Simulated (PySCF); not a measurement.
# One shape, several levels: CSeO (carbonyl selenide)

Wanted: a comparison of 6 runs (HF/STO-3G, HF/3-21G, B3LYP/6-31G*, PBE0/def2-SVP, TPSSh/6-311G**) of CSeO (carbonyl selenide). 

Program for the calculation: PySCF 2.14.0.

## Step 1: The structure to begin with

CSeO: 3 atoms, total charge 0, spin state singlet. As SMILES, `O=C=[Se]`. The shape is that of a PBE0-D4/def2-TZVP optimisation.

Bond lengths: O1–C2 1.149 Å, C2–Se3 1.707 Å. Angles: O1–C2–Se3 180.0°.

## Step 2: Energy and gradient at HF/STO-3G (run 1)

input.py reads:

```python
import pyscf.grad
from pyscf import gto, scf

mol = gto.M(
    atom='''
O     -1.549500     1.880126    -0.654828
C     -0.215656     0.261689    -0.091141
Se     1.765174    -2.141797     0.745969
''',
    verbose=3,
    unit='bohr',
    charge=0,
    basis='sto-3g',
    max_memory=1860,
)

mf = scf.RHF(mol)
mf.conv_tol = 1e-10
mf.kernel()
if not mf.converged:
    mf = mf.newton().run(mf.mo_coeff, mf.mo_occ)

etot = mf.e_tot
print('Final energy', etot)
grad = mf.Gradients().kernel()
mf.analyze()
```

Started as:

```
OMP_NUM_THREADS=1 python input.py
```

The program printed:

```text
converged SCF energy = -2484.79242194863
Final energy -2484.792421948628
--------------- RHF gradients ---------------
         x                y                z
0 O     0.0294973710    -0.0357914114     0.0124657772
1 C    -0.0472097872     0.0572834461    -0.0199512041
2 Se     0.0177124162    -0.0214920347     0.0074854269
----------------------------------------------
**** MO energy ****
MO #1   energy= -455.585137174877  occ= 2
MO #2   energy= -58.7508221081424  occ= 2
MO #3   energy= -53.4659689292446  occ= 2
MO #4   energy= -53.4637973157639  occ= 2
MO #5   energy= -53.4637973157636  occ= 2
MO #6   energy= -20.4454187987507  occ= 2
MO #7   energy= -11.2109660801121  occ= 2
MO #8   energy= -8.2158840419989   occ= 2
MO #9   energy= -6.05984888294674  occ= 2
MO #10  energy= -6.04606321406815  occ= 2
MO #11  energy= -6.0460632140681   occ= 2
MO #12  energy= -1.68029988109806  occ= 2
MO #13  energy= -1.67190946007644  occ= 2
MO #14  energy= -1.67190946007642  occ= 2
MO #15  energy= -1.65850279632254  occ= 2
MO #16  energy= -1.65850279632253  occ= 2
MO #17  energy= -1.46631467649728  occ= 2
MO #18  energy= -0.921616099551214 occ= 2
MO #19  energy= -0.677567226599524 occ= 2
MO #20  energy= -0.596272376200858 occ= 2
MO #21  energy= -0.596272376200674 occ= 2
MO #22  energy= -0.482340547097236 occ= 2
MO #23  energy= -0.275845425920518 occ= 2
MO #24  energy= -0.275845425920356 occ= 2
MO #25  energy= 0.244998759558294  occ= 0
MO #26  energy= 0.244998759563174  occ= 0
MO #27  energy= 0.400509838105615  occ= 0
MO #28  energy= 1.03144973016586   occ= 0
 ** Mulliken atomic charges  **
charge of    0O =     -0.04971
charge of    1C =      0.13171
charge of    2Se =     -0.08200
Dipole moment(X, Y, Z, Debye): -0.64335,  0.78063, -0.27189
```

Wall time 1.3 s (1 thread of Arm Neoverse V1, shared host); peak memory 0.12 GiB.

## Step 3: Energy and gradient at HF/3-21G (run 2)

job.py reads:

```python
from pyscf import gto

mol = gto.M(
    atom=[
    ('O', (-0.819960, 0.994920, -0.346520)),
    ('C', (-0.114120, 0.138480, -0.048230)),
    ('Se', (0.934090, -1.133390, 0.394750)),
],
    max_memory=1860,
    basis='3-21g',
    spin=0,
    verbose=4,
)

mf = mol.RHF()
mf.conv_tol = 1e-10
mf.kernel()
if not mf.converged:
    mf = mf.newton().run(mf.mo_coeff, mf.mo_occ)

etot = mf.e_tot
print(f'total energy: {etot:.8f} hartree')
grad = mf.nuc_grad_method().kernel()
dip = mf.dip_moment()
pop, q = mf.mulliken_pop()
```

Started as:

```
OMP_NUM_THREADS=1 python job.py
```

The program printed:

```text
PySCF version 2.14.0

[INPUT] num. atoms = 3
[INPUT] num. electrons = 48
[INPUT] charge = 0
[INPUT] spin (= nelec alpha-beta = 2S) = 0
[INPUT] symmetry False subgroup None
[INPUT] Mole.unit = angstrom
[INPUT] Symbol           X                Y                Z      unit          X                Y                Z       unit  Magmom
[INPUT]  1 O     -0.819960000000   0.994920000000  -0.346520000000 AA   -1.549499833098   1.880126315852  -0.654827896684 Bohr   0.0
[INPUT]  2 C     -0.114120000000   0.138480000000  -0.048230000000 AA   -0.215655545335   0.261689273730  -0.091141490988 Bohr   0.0
[INPUT]  3 Se     0.934090000000  -1.133390000000   0.394750000000 AA    1.765174275695  -2.141796692321   0.745969387672 Bohr   0.0

[... 46 lines left out ...]
converged SCF energy = -2500.58306794449
total energy: -2500.58306794 hartree
[... 9 lines left out ...]
Dipole moment(X, Y, Z, Debye):  0.12041, -0.14610,  0.05088
[... 44 lines left out ...]
charge of    2Se =      0.29632
```

Run time: 1.5 s. Hardware: 1 thread of Arm Neoverse V1, shared host; peak memory 0.12 GiB.

Runs 3 to 5 aren't shown in full; the table further down has their settings and results.

## Step 4: Energy and forces at TPSSh/6-311G(d,p) (run 6)

job.py reads:

```python
from pyscf import gto, dft

mol = gto.M(
    atom='''
O     -1.549500     1.880126    -0.654828
C     -0.215656     0.261689    -0.091141
Se     1.765174    -2.141797     0.745969
''',
    charge=0,
    basis='6-311g**',
    max_memory=1860,
    verbose=4,
    unit='bohr',
)

mf = dft.RKS(mol)
mf.xc = 'tpssh'
mf.conv_tol = 1e-10
mf.grids.level = 5
mf.kernel()
if not mf.converged:
    mf = mf.newton().run(mf.mo_coeff, mf.mo_occ)

energy = mf.e_tot
print('Final energy', energy)
grad = mf.nuc_grad_method().kernel()
mf.analyze()
```

Started as:

```
OMP_NUM_THREADS=1 python job.py
```

The program printed:

```text
PySCF version 2.14.0

[INPUT] num. atoms = 3
[INPUT] num. electrons = 48
[INPUT] charge = 0
[INPUT] spin (= nelec alpha-beta = 2S) = 0
[INPUT] symmetry False subgroup None
[INPUT] Mole.unit = bohr
[INPUT] Symbol           X                Y                Z      unit          X                Y                Z       unit  Magmom
[INPUT]  1 O     -0.819960088321   0.994919832858  -0.346520054672 AA   -1.549500000000   1.880126000000  -0.654828000000 Bohr   0.0
[INPUT]  2 C     -0.114120240598   0.138479855148  -0.048229740180 AA   -0.215656000000   0.261689000000  -0.091141000000 Bohr   0.0
[INPUT]  3 Se     0.934089854109  -1.133390162817   0.394749794853 AA    1.765174000000  -2.141797000000   0.745969000000 Bohr   0.0

[... 86 lines left out ...]
MO #3   energy= -51.8967037074215  occ= 2
[... 10 lines left out ...]
MO #14  energy= -2.06019067774896  occ= 2
[... 10 lines left out ...]
MO #25  energy= -0.0519110837229456 occ= 0
[... 10 lines left out ...]
MO #36  energy= 0.407959955968766  occ= 0
[... 10 lines left out ...]
MO #47  energy= 1.37792174836736   occ= 0
[... 10 lines left out ...]
MO #58  energy= 2.9757546679464    occ= 0
[... 10 lines left out ...]
MO #69  energy= 5.44498302372874   occ= 0
[... 10 lines left out ...]
MO #80  energy= 960.970709695649   occ= 0
[... 86 lines left out ...]
Dipole moment(X, Y, Z, Debye):  0.38141, -0.46279,  0.16119
```

Wall time 26 s (1 thread of Arm Neoverse V1, shared host); peak memory 0.77 GiB.

## Step 5: The series

| run | level | integration grid | Cartesian functions | energy (Eh) | dipole moment (D) | HOMO energy (eV) | LUMO energy (eV) | wall time |
| --- | --- | --- | --- | --- | --- | --- | --- | --- |
| 1 | HF/STO-3G | – | no | -2484.792422 | 1.05 | -7.51 | 6.67 | 1.3 s |
| 2 | HF/3-21G | – | no | -2500.583068 | 0.20 | -10.21 | 3.17 | 1.5 s |
| 3 | B3LYP/6-31G* (spherical functions) | 5 | no | -2514.624426 | 0.49 | -7.69 | -1.01 | 12 s |
| 4 | PBE0/def2-SVP | 5 | no | -2514.106270 | 0.65 | -7.98 | -0.86 | 9.9 s |
| 5 | B3LYP/6-31G* (Cartesian functions) | 5 | yes | -2514.634087 | 0.50 | -7.70 | -1.01 | 14 s |
| 6 | TPSSh/6-311G** | 5 | no | -2514.821895 | 0.62 | -7.42 | -1.41 | 26 s |

## Step 6: What came out

```
                       quantity           value
            run 6: total energy  -2514.82189 Eh
           run 6: dipole moment          0.62 D
             run 6: HOMO energy        -7.42 eV
             run 6: LUMO energy        -1.41 eV
           run 6: HOMO–LUMO gap         6.01 eV
run 6: largest force on an atom      1.032 eV/Å
```

What this shows: The dipole moment (its size) runs from 0.20 D (HF/3-21G) to 1.05 D (HF/STO-3G). The two dipoles point in opposite directions. The HOMO–LUMO gap runs from 6.01 eV (TPSSh/6-311G**) to 14.17 eV (HF/STO-3G). The two ends differ in method and basis. Totals of different functionals can't be ranked against each other. In run 1 the basis is minimal, so the values are rough. All runs together took 64 s, the longest 26 s.
